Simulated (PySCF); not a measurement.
# BH₉NPSi₂: core binding energies at several levels of theory, part 3 of 3

PySCF 2.14.0. Atoms count from 0.

### Step 9. X-ray photoelectron lines: SCAN, X2C

Job settings and geometry (Å):

```
{"job": {"kind": "xps", "basis": "def2-TZVP"}, "charge": 0, "multiplicity": 1}
Si    -1.684771    -1.398214    -0.009556
N     -0.338611    -0.298042     0.336981
Si    -0.666825     1.439950     0.449224
B      0.972781    -0.803424     0.524988
P      2.493260     0.242252     1.069083
H     -2.677760    -1.361267     1.105944
H     -2.377614    -0.957700    -1.258244
H     -1.148886    -2.775839    -0.176911
H     -2.150932     1.601850     0.480511
H     -0.067294     1.991251     1.698392
H     -0.117125     2.168304    -0.731104
H      1.167691    -1.998439     0.454225
H      3.426793    -0.365757     0.182865
H      2.303637     1.429568     0.300067
```

Level: delta-SCF UKS SCAN, def2-TZVP on the ionised atom, pcseg-1 elsewhere, spin-free X2C.

The log of the run:

```text
ground state, core basis on atom 0 (Si), 146 functions
  cycle   1  E = -1007.18663925  |g| = 4.62e-01
  cycle   2  E = -1007.07786804  |g| = 8.05e-01
  cycle   3  E = -1007.23420855  |g| = 1.22e-01
  cycle   4  E = -1007.23842863  |g| = 3.25e-02
  cycle   5  E = -1007.23879841  |g| = 6.29e-03
  cycle   6  E = -1007.23880893  |g| = 2.11e-03
  cycle   7  E = -1007.23881261  |g| = 6.61e-04
  cycle   8  E = -1007.23881411  |g| = 2.69e-04
  E(ground) = -1007.28657849 Eh
hole in Si 1s of atom 0
  cycle   1  E = -938.27155184  |g| = 2.95e+00
  cycle   2  E = -936.81527712  |g| = 2.07e+00
  cycle   3  E = -930.97193874  |g| = 2.63e+00
  cycle   4  E = -939.09774612  |g| = 3.90e-01
  cycle   5  E = -939.19157689  |g| = 1.45e-01
  cycle   6  E = -939.20456360  |g| = 8.86e-02
  cycle   7  E = -939.20760785  |g| = 4.76e-02
  cycle   8  E = -939.20878064  |g| = 8.39e-03
  cycle   9  E = -939.20882153  |g| = 3.21e-03
  cycle  10  E = -939.20882962  |g| = 1.13e-03
  cycle  11  E = -939.20882992  |g| = 3.57e-04
  E(ion) = -939.26500526 Eh   <S^2> = 0.7521   hole on atom = 1.000   binding energy = 1850.961 eV
hole in Si 2p of atom 0
  cycle   1  E = -1002.94708293  |g| = 1.18e+00
  cycle   2  E = -1001.35438680  |g| = 1.49e+00
  cycle   3  E = -1002.85642740  |g| = 7.35e-01
  cycle   4  E = -1003.22797486  |g| = 2.32e-01
  cycle   5  E = -1003.24921536  |g| = 1.87e-01
  cycle   6  E = -1003.26522066  |g| = 3.60e-02
  cycle   7  E = -1003.26596590  |g| = 1.55e-02
  cycle   8  E = -1003.26611601  |g| = 5.70e-03
  cycle   9  E = -1003.26613999  |g| = 1.15e-03
  cycle  10  E = -1003.26613997  |g| = 2.71e-04
  E(ion) = -1003.32649104 Eh   <S^2> = 0.7517   hole on atom = 1.003   binding energy = 107.759 eV
  2p3/2 = 107.529 eV   2p1/2 = 108.141 eV
ground state, core basis on atom 1 (N), 144 functions
  cycle   1  E = -1007.22430162  |g| = 2.10e-02
  cycle   2  E = -1007.22425076  |g| = 2.36e-02
  cycle   3  E = -1007.22439605  |g| = 1.18e-02
  cycle   4  E = -1007.22442994  |g| = 1.43e-03
  cycle   5  E = -1007.22442762  |g| = 4.77e-04
  E(ground) = -1007.31185028 Eh
hole in N 1s of atom 1
  cycle   1  E = -991.63176082  |g| = 1.82e+00
  cycle   2  E = -990.37491529  |g| = 2.16e+00
  cycle   3  E = -992.13480417  |g| = 5.98e-01
  cycle   4  E = -992.22972178  |g| = 3.80e-01
  cycle   5  E = -992.33840089  |g| = 1.15e-01
  cycle   6  E = -992.34646410  |g| = 1.34e-02
  cycle   7  E = -992.34656204  |g| = 6.26e-03
  cycle   8  E = -992.34659407  |g| = 1.27e-03
  cycle   9  E = -992.34659428  |g| = 5.58e-04
  cycle  10  E = -992.34659593  |g| = 2.02e-04
  E(ion) = -992.43272549 Eh   <S^2> = 0.7654   hole on atom = 1.000   binding energy = 404.882 eV
ground state, core basis on atom 3 (B), 144 functions
  cycle   1  E = -1007.20467878  |g| = 4.26e-02
  cycle   2  E = -1007.20396662  |g| = 6.46e-02
  cycle   3  E = -1007.20508111  |g| = 8.94e-03
  cycle   4  E = -1007.20509714  |g| = 4.28e-03
  cycle   5  E = -1007.20510369  |g| = 7.19e-04
  cycle   6  E = -1007.20510438  |g| = 1.20e-04
  E(ground) = -1007.29584107 Eh
hole in B 1s of atom 3
  cycle   1  E = -999.58026596  |g| = 1.15e+00
  cycle   2  E = -998.00334546  |g| = 1.79e+00
  cycle   3  E = -999.85372329  |g| = 4.51e-01
  cycle   4  E = -999.97353820  |g| = 1.93e-01
  cycle   5  E = -999.97933850  |g| = 1.86e-01
  cycle   6  E = -1000.00093946  |g| = 3.16e-02
  cycle   7  E = -1000.00168054  |g| = 1.48e-02
  cycle   8  E = -1000.00193823  |g| = 6.55e-03
  cycle   9  E = -1000.00206324  |g| = 4.46e-03
  cycle  10  E = -1000.00211920  |g| = 2.18e-03
  cycle  11  E = -1000.00212816  |g| = 8.52e-04
  cycle  12  E = -1000.00212899  |g| = 2.71e-04
  E(ion) = -1000.09424693 Eh   <S^2> = 0.8301   hole on atom = 1.000   binding energy = 195.965 eV
ground state, core basis on atom 4 (P), 146 functions
  cycle   1  E = -1007.22787369  |g| = 3.45e-02
  cycle   2  E = -1007.22758446  |g| = 4.37e-02
  cycle   3  E = -1007.22828538  |g| = 6.98e-03
  cycle   4  E = -1007.22829220  |g| = 4.56e-03
  cycle   5  E = -1007.22829852  |g| = 5.82e-04
  cycle   6  E = -1007.22829897  |g| = 2.68e-04
  E(ground) = -1007.28834245 Eh
hole in P 1s of atom 4
  cycle   1  E = -927.06224054  |g| = 3.19e+00
  cycle   2  E = -925.24095241  |g| = 2.18e+00
  cycle   3  E = -914.72319994  |g| = 2.73e+00
  cycle   4  E = -928.01482853  |g| = 3.15e-01
  cycle   5  E = -928.03928823  |g| = 2.64e-01
  cycle   6  E = -928.08064735  |g| = 3.95e-02
  cycle   7  E = -928.08163733  |g| = 1.37e-02
  cycle   8  E = -928.08173934  |g| = 5.71e-03
  cycle   9  E = -928.08175507  |g| = 1.81e-03
  cycle  10  E = -928.08175818  |g| = 1.01e-03
  cycle  11  E = -928.08175994  |g| = 2.40e-04
  E(ion) = -928.14362765 Eh   <S^2> = 0.7518   hole on atom = 1.000   binding energy = 2153.637 eV
hole in P 2p of atom 4
  cycle   1  E = -1001.81332027  |g| = 1.33e+00
  cycle   2  E = -999.85892428  |g| = 1.64e+00
  cycle   3  E = -1001.81774341  |g| = 6.78e-01
  cycle   4  E = -1002.16512676  |g| = 2.19e-01
  cycle   5  E = -1002.17964750  |g| = 1.80e-01
  cycle   6  E = -1002.19498848  |g| = 3.08e-02
  cycle   7  E = -1002.19544732  |g| = 1.36e-02
  cycle   8  E = -1002.19556125  |g| = 3.68e-03
  cycle   9  E = -1002.19557214  |g| = 1.36e-03
  cycle  10  E = -1002.19557222  |g| = 4.97e-04
  E(ion) = -1002.26872207 Eh   <S^2> = 0.7533   hole on atom = 1.002   binding energy = 136.591 eV
  2p3/2 = 136.374 eV   2p1/2 = 137.249 eV
```

It took 37 s on 1 thread of Arm Neoverse V1, shared host; peak memory 0.52 GiB.

The holes in one table. −ε is the ground-state orbital energy:

| hole | stands for | environment | ΔSCF (eV; 2p as the shell's mean) | −ε (eV) | ⟨S²⟩ |
| --- | --- | --- | --- | --- | --- |
| Si1s on Si0 | Si0, Si2 | silicon bonded to N, 3 H | 1850.96 | 1794.9 | 0.752 |
| Si2p on Si0 | Si0, Si2 | silicon bonded to N, 3 H | 107.73 | 96.8 | 0.752 |
| N1s on N1 | N1 | nitrogen bonded to B, 2 Si | 404.88 | 386.1 | 0.765 |
| B1s on B3 | B3 | boron bonded to N, P, H | 195.97 | 180.5 | 0.830 |
| P1s on P4 | P4 | phosphorus bonded to B, 2 H | 2153.64 | 2093.5 | 0.752 |
| P2p on P4 | P4 | phosphorus bonded to B, 2 H | 136.67 | 125.5 | 0.753 |

Each hole run stands for the others of its class of like atoms.

With the spin-orbit splitting: Si0 2p3/2 107.53, 2p1/2 108.14 eV; P4 2p3/2 136.37, 2p1/2 137.25 eV. The table gives each 2p level as the mean over the whole 2p shell (two parts 2p3/2, one part 2p1/2), which differs a little from the single hole in the log.

### Step 10. Core-electron binding energies: SCAN, non-relativistic

Settings changed since step 9:

```diff
@@ -1,2 +1,2 @@
-{"job": {"kind": "xps", "basis": "def2-TZVP"}, "charge": 0, "multiplicity": 1}
+{"job": {"kind": "xps", "x2c": false}, "charge": 0, "multiplicity": 1}
 Si    -1.684771    -1.398214    -0.009556
```

Method: delta-SCF UKS SCAN, pcX-2 on the ionised atom, pcseg-1 elsewhere, non-relativistic.

The log of the run:

```text
ground state, core basis on atom 0 (Si), 169 functions
  cycle   1  E = -1005.32370020  |g| = 5.42e-01
  cycle   2  E = -1005.21904381  |g| = 8.00e-01
  cycle   3  E = -1005.36630571  |g| = 1.87e-01
  cycle   4  E = -1005.37427483  |g| = 6.38e-02
  cycle   5  E = -1005.37561058  |g| = 8.90e-03
  cycle   6  E = -1005.37564206  |g| = 2.67e-03
  cycle   7  E = -1005.37564450  |g| = 1.06e-03
  cycle   8  E = -1005.37564354  |g| = 4.19e-04
  E(ground) = -1005.42456678 Eh
hole in Si 1s of atom 0
  cycle   1  E = -936.59626215  |g| = 4.32e+00
  cycle   2  E = -935.16406253  |g| = 2.45e+00
  cycle   3  E = -927.67594554  |g| = 2.85e+00
  cycle   4  E = -937.55235230  |g| = 4.08e-01
  cycle   5  E = -937.60421685  |g| = 2.91e-01
  cycle   6  E = -937.63904612  |g| = 1.23e-01
  cycle   7  E = -937.64779398  |g| = 2.43e-02
  cycle   8  E = -937.64807317  |g| = 9.74e-03
  cycle   9  E = -937.64813202  |g| = 3.93e-03
  cycle  10  E = -937.64814376  |g| = 1.44e-03
  cycle  11  E = -937.64814485  |g| = 4.04e-04
  E(ion) = -937.70425144 Eh   <S^2> = 0.7524   hole on atom = 1.000   binding energy = 1842.764 eV
hole in Si 2p of atom 0
  cycle   1  E = -1001.08783634  |g| = 1.22e+00
  cycle   2  E = -999.50332966  |g| = 1.56e+00
  cycle   3  E = -1001.01100748  |g| = 7.35e-01
  cycle   4  E = -1001.37692704  |g| = 2.30e-01
  cycle   5  E = -1001.39525126  |g| = 1.88e-01
  cycle   6  E = -1001.41126957  |g| = 3.40e-02
  cycle   7  E = -1001.41191018  |g| = 1.48e-02
  cycle   8  E = -1001.41204483  |g| = 5.97e-03
  cycle   9  E = -1001.41207003  |g| = 1.16e-03
  cycle  10  E = -1001.41207042  |g| = 3.01e-04
  E(ion) = -1001.47236879 Eh   <S^2> = 0.7519   hole on atom = 1.002   binding energy = 107.545 eV
  2p3/2 = 107.313 eV   2p1/2 = 107.930 eV
ground state, core basis on atom 1 (N), 158 functions
  cycle   1  E = -1005.35112994  |g| = 4.77e-02
  cycle   2  E = -1005.35114048  |g| = 1.73e-02
  cycle   3  E = -1005.35112350  |g| = 2.13e-02
  cycle   4  E = -1005.35124414  |g| = 5.88e-03
  cycle   5  E = -1005.35125261  |g| = 4.99e-04
  E(ground) = -1005.43878717 Eh
hole in N 1s of atom 1
  cycle   1  E = -989.76671631  |g| = 1.87e+00
  cycle   2  E = -988.47263069  |g| = 2.35e+00
  cycle   3  E = -990.33743979  |g| = 5.26e-01
  cycle   4  E = -990.35127301  |g| = 4.33e-01
  cycle   5  E = -990.49702294  |g| = 9.77e-02
  cycle   6  E = -990.50253406  |g| = 1.91e-02
  cycle   7  E = -990.50273489  |g| = 5.95e-03
  cycle   8  E = -990.50276310  |g| = 1.47e-03
  cycle   9  E = -990.50276639  |g| = 5.73e-04
  cycle  10  E = -990.50276496  |g| = 2.15e-04
  E(ion) = -990.58899930 Eh   <S^2> = 0.7670   hole on atom = 1.000   binding energy = 404.083 eV
ground state, core basis on atom 3 (B), 158 functions
  cycle   1  E = -1005.32838193  |g| = 5.14e-02
  cycle   2  E = -1005.32763925  |g| = 6.71e-02
  cycle   3  E = -1005.32872171  |g| = 1.63e-02
  cycle   4  E = -1005.32876416  |g| = 8.19e-03
  cycle   5  E = -1005.32879050  |g| = 1.15e-03
  cycle   6  E = -1005.32878876  |g| = 1.61e-04
  E(ground) = -1005.42037366 Eh
hole in B 1s of atom 3
  cycle   1  E = -997.70509055  |g| = 1.17e+00
  cycle   2  E = -996.03505405  |g| = 1.97e+00
  cycle   3  E = -998.04030776  |g| = 3.77e-01
  cycle   4  E = -998.09788873  |g| = 2.45e-01
  cycle   5  E = -998.12019802  |g| = 1.80e-01
  cycle   6  E = -998.14019058  |g| = 3.04e-02
  cycle   7  E = -998.14074581  |g| = 1.84e-02
  cycle   8  E = -998.14109696  |g| = 6.90e-03
  cycle   9  E = -998.14119550  |g| = 4.71e-03
  cycle  10  E = -998.14124562  |g| = 2.16e-03
  cycle  11  E = -998.14125286  |g| = 8.02e-04
  cycle  12  E = -998.14125472  |g| = 2.79e-04
  E(ion) = -998.23325782 Eh   <S^2> = 0.8404   hole on atom = 1.000   binding energy = 195.571 eV
ground state, core basis on atom 4 (P), 169 functions
  cycle   1  E = -1005.36534813  |g| = 4.52e-02
  cycle   2  E = -1005.36514506  |g| = 4.62e-02
  cycle   3  E = -1005.36560202  |g| = 1.15e-02
  cycle   4  E = -1005.36562975  |g| = 6.24e-03
  cycle   5  E = -1005.36563982  |g| = 9.99e-04
  cycle   6  E = -1005.36564299  |g| = 3.01e-04
  E(ground) = -1005.42607680 Eh
hole in P 1s of atom 4
  cycle   1  E = -925.44387955  |g| = 4.68e+00
  cycle   2  E = -923.71229341  |g| = 2.52e+00
  cycle   3  E = -912.41322393  |g| = 2.74e+00
  cycle   4  E = -926.42821566  |g| = 4.99e-01
  cycle   5  E = -926.47304778  |g| = 4.57e-01
  cycle   6  E = -926.57803643  |g| = 1.15e-01
  cycle   7  E = -926.58292429  |g| = 5.83e-02
  cycle   8  E = -926.58452780  |g| = 1.61e-02
  cycle   9  E = -926.58467180  |g| = 4.30e-03
  cycle  10  E = -926.58468027  |g| = 1.42e-03
  cycle  11  E = -926.58468211  |g| = 4.09e-04
  E(ion) = -926.64559780 Eh   <S^2> = 0.7519   hole on atom = 1.000   binding energy = 2143.726 eV
hole in P 2p of atom 4
  cycle   1  E = -999.95568690  |g| = 1.38e+00
  cycle   2  E = -998.05287619  |g| = 1.69e+00
  cycle   3  E = -999.98195437  |g| = 6.68e-01
  cycle   4  E = -1000.31634317  |g| = 2.20e-01
  cycle   5  E = -1000.32886733  |g| = 1.82e-01
  cycle   6  E = -1000.34416557  |g| = 3.35e-02
  cycle   7  E = -1000.34465403  |g| = 1.62e-02
  cycle   8  E = -1000.34480776  |g| = 4.36e-03
  cycle   9  E = -1000.34481942  |g| = 1.39e-03
  cycle  10  E = -1000.34482034  |g| = 4.90e-04
  E(ion) = -1000.41724657 Eh   <S^2> = 0.7535   hole on atom = 1.002   binding energy = 136.297 eV
  2p3/2 = 136.075 eV   2p1/2 = 136.955 eV
```

Run time: 38 s. Hardware: 1 thread of Arm Neoverse V1, shared host; peak memory 0.68 GiB.

Binding energies by hole, beside the orbital energy of the ground state; the difference holds orbital relaxation and, for a density functional, its self-interaction error:

| hole | stands for | environment | ΔSCF (eV; 2p as the shell's mean) | −ε (eV) | ⟨S²⟩ |
| --- | --- | --- | --- | --- | --- |
| Si1s on Si0 | Si0, Si2 | silicon bonded to N, 3 H | 1842.76 | 1789.8 | 0.752 |
| Si2p on Si0 | Si0, Si2 | silicon bonded to N, 3 H | 107.52 | 96.8 | 0.752 |
| N1s on N1 | N1 | nitrogen bonded to B, 2 Si | 404.08 | 386.0 | 0.767 |
| B1s on B3 | B3 | boron bonded to N, P, H | 195.57 | 180.5 | 0.840 |
| P1s on P4 | P4 | phosphorus bonded to B, 2 H | 2143.73 | 2086.8 | 0.752 |
| P2p on P4 | P4 | phosphorus bonded to B, 2 H | 136.37 | 125.4 | 0.753 |

Each hole run stands for the others of its class of like atoms.

With the spin-orbit splitting: Si0 2p3/2 107.31, 2p1/2 107.93 eV; P4 2p3/2 136.07, 2p1/2 136.96 eV. The table gives each 2p level as the mean over the whole 2p shell (two parts 2p3/2, one part 2p1/2), which differs a little from the single hole in the log.

### Step 11. Results

The summary covers parts 1 to 3.

| quantity | value |
| --- | --- |
| point group | C1 |
| rotational constants (main isotopes) | 3.55, 1.36, 1.01 GHz |
| Si1s binding energies, SCAN/pcX-2 | Si0 1847.11 eV |
| Si2p binding energies, SCAN/pcX-2 | Si0 107.47 eV |
| N1s binding energies, SCAN/pcX-2 | N1 404.29 eV |
| B1s binding energies, SCAN/pcX-2 | B3 195.61 eV |
| P1s binding energies, SCAN/pcX-2 | P4 2149.57 eV |
| P2p binding energies, SCAN/pcX-2 | P4 136.32 eV |
| Si1s binding energies, B3LYP/pcX-2 | Si0 1845.78 eV |
| Si2p binding energies, B3LYP/pcX-2 | Si0 107.46 eV |
| N1s binding energies, B3LYP/pcX-2 | N1 404.08 eV |
| B1s binding energies, B3LYP/pcX-2 | B3 195.87 eV |
| P1s binding energies, B3LYP/pcX-2 | P4 2147.82 eV |
| P2p binding energies, B3LYP/pcX-2 | P4 136.14 eV |
| Si1s binding energies, PBE0/pcX-2 | Si0 1844.93 eV |
| Si2p binding energies, PBE0/pcX-2 | Si0 107.12 eV |
| N1s binding energies, PBE0/pcX-2 | N1 403.73 eV |
| B1s binding energies, PBE0/pcX-2 | B3 195.29 eV |
| P1s binding energies, PBE0/pcX-2 | P4 2147.10 eV |
| P2p binding energies, PBE0/pcX-2 | P4 135.90 eV |
| Si1s binding energies, PBE/pcX-2 | Si0 1843.74 eV |
| Si2p binding energies, PBE/pcX-2 | Si0 106.77 eV |
| N1s binding energies, PBE/pcX-2 | N1 403.42 eV |
| B1s binding energies, PBE/pcX-2 | B3 194.74 eV |
| P1s binding energies, PBE/pcX-2 | P4 2145.85 eV |
| P2p binding energies, PBE/pcX-2 | P4 135.53 eV |
| Si1s binding energies, HF/pcX-2 | Si0 1848.11 eV |
| Si2p binding energies, HF/pcX-2 | Si0 107.00 eV |
| N1s binding energies, HF/pcX-2 | N1 403.66 eV |
| P1s binding energies, HF/pcX-2 | P4 2150.52 eV |
| P2p binding energies, HF/pcX-2 | P4 135.81 eV |
| Si1s binding energies, SCAN/pcX-1 | Si0 1847.21 eV |
| Si2p binding energies, SCAN/pcX-1 | Si0 107.67 eV |
| N1s binding energies, SCAN/pcX-1 | N1 404.35 eV |
| B1s binding energies, SCAN/pcX-1 | B3 195.60 eV |
| P1s binding energies, SCAN/pcX-1 | P4 2149.61 eV |
| P2p binding energies, SCAN/pcX-1 | P4 136.45 eV |
| Si1s binding energies, SCAN/def2-TZVP | Si0 1850.96 eV |
| Si2p binding energies, SCAN/def2-TZVP | Si0 107.73 eV |
| N1s binding energies, SCAN/def2-TZVP | N1 404.88 eV |
| B1s binding energies, SCAN/def2-TZVP | B3 195.97 eV |
| P1s binding energies, SCAN/def2-TZVP | P4 2153.64 eV |
| P2p binding energies, SCAN/def2-TZVP | P4 136.67 eV |
| Si1s binding energies, SCAN/pcX-2, non-relativistic | Si0 1842.76 eV |
| Si2p binding energies, SCAN/pcX-2, non-relativistic | Si0 107.52 eV |
| N1s binding energies, SCAN/pcX-2, non-relativistic | N1 404.08 eV |
| B1s binding energies, SCAN/pcX-2, non-relativistic | B3 195.57 eV |
| P1s binding energies, SCAN/pcX-2, non-relativistic | P4 2143.73 eV |
| P2p binding energies, SCAN/pcX-2, non-relativistic | P4 136.37 eV |

Single values in the summary come from the first run of each kind that ended normally (SCAN/pcX-2), which need not be the best level. Relaxing lowered the energy by 0.283 eV in 9 steps; the close pair that moved most is P4–H12, from 1.356 to 1.424 Å.
